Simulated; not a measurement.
# WB+ (singlet): wave-function methods side by side, def2-SVP

An exercise on one series of results from a longer session: the logs are not shown, and one member is left open.

Method: def2-SVP, core rule «outside noble gas», up to 5 orbitals frozen; program: unnamed code, Gaussian basis.

Plan: UHF; CCSD(T) on RHF; CCSD(T) on UHF; CISD; CCSDT(Q) on RHF; CASSCF and MRCISD+Q, 8 electrons in 10 orbitals; CASSCF and NEVPT2, 8 electrons in 10 orbitals.

17 further runs of the same task are left out: 5 for a known fault of the program, 4 that didn't finish, 8 set aside as unsound or not needed. Runs told in other sessions of the task aren't counted.

## What is computed

The geometry is a PBE0/def2-TZVP stationary point (not a proven minimum) of the parent state, kept for this charge and spin. No spin-orbit coupling is included. Elements past krypton take def2 core potentials.

2 atoms, charge 1, spin multiplicity 1.

Atoms are counted from 1 here; the program's logs count them from 0.

Bond lengths: W1–B2 1.852 Å.

Set-up of the first run:

File in.yaml:

```yaml
crystal:
  periodic: [false, false, false]
  atoms:
    - {symbol: W, position_ang: [0.000000, 0.000000, 0.000000]}
    - {symbol: B, position_ang: [0.000000, 0.000000, 1.851934]}
basis:
  gaussian: {orbitals: def2-SVP}
total_charge: 1
magnetization: {spin_polarized: true, initial_magnetization: 0}
hamiltonian: {xc: hf}
output: {orbitals: {seedname: orbitals}}
```

Run with:

```bash
$ dft run in.yaml --threads 1 --pin off --events-out ev --progress --plain --max-ram 2393MiB
```

Steps of the session up to this table: UHF; CCSD(T) on RHF; CCSD(T) on UHF; CISD; CCSDT(Q) on RHF; CASSCF and MRCISD+Q, 8 electrons in 10 orbitals; CASSCF and NEVPT2, 8 electrons in 10 orbitals.

One of the session's tables, all rows but one given; the rest of the session is left out.

```
          method  from RCCSDT(Q) (kJ/mol)
             RHF                   +694.6
            RMP2                        ?
            UMP2                   +145.8
           RCCSD                    +87.1
           UCCSD                    +40.1
        RCCSD(T)                    +21.4
        UCCSD(T)                     +3.3
          RCCSDT                    +13.3
       RCCSDT(Q)                        0
  CASSCF valence                   +243.9
  NEVPT2 valence                    +49.6
  MRCISD valence                    +10.6
MRCISD+Q valence                     -0.5
```

**Question.** Estimate the row for RMP2.

The run gave: from RCCSDT(Q) (kJ/mol): +97.2. In the column «from RCCSDT(Q) (kJ/mol)» it lies between RCCSD (+87.1) and UMP2 (+145.8).

Not comparable, so not listed: CISD (they don't share determinant, frozen orbitals or solution with the rows shown, or repeat one).

To keep in mind: The determinant of HF (⟨S²⟩ 2.61) is far from a pure spin state, so its energy mixes those of several spin states; that is harmless only where they are near-degenerate. The determinant of CCSD(T) (⟨S²⟩ 2.12) is far from a pure spin state, so its energy mixes those of several spin states; high orders of coupled cluster remove much of that, low ones don't. Left out of the table: UHF (another determinant or state than the rows shown). The program flags RCCSD(T), UCCSD(T) as in doubt, so read those rows with care; the flags are large difference, large orbital response, other amplitudes. Warnings: restricted reference is unstable; spin contamination; coupled cluster took another determinant than the lowest; large T1 diagnostic. Restricted and unrestricted rows rest on different reference determinants; a gap between their highest levels can come from leftover correlation error, from unlike frozen cores or from another state. Warnings in the runs' records: large orbital response.

Run times: 7 timed runs behind this (inputs of 2 atoms) took 1.7 to 44 s of wall time each (median 14 s), on one thread of Arm Neoverse V1. For example: CCSDT(Q)/def2-SVP, 20 s; CCSD(T)/def2-SVP (2 runs), 8.5 to 44 s each. The times give a sense of scale, and aren't a controlled comparison. The hosts were shared, so the times are rough. The program was a development build.
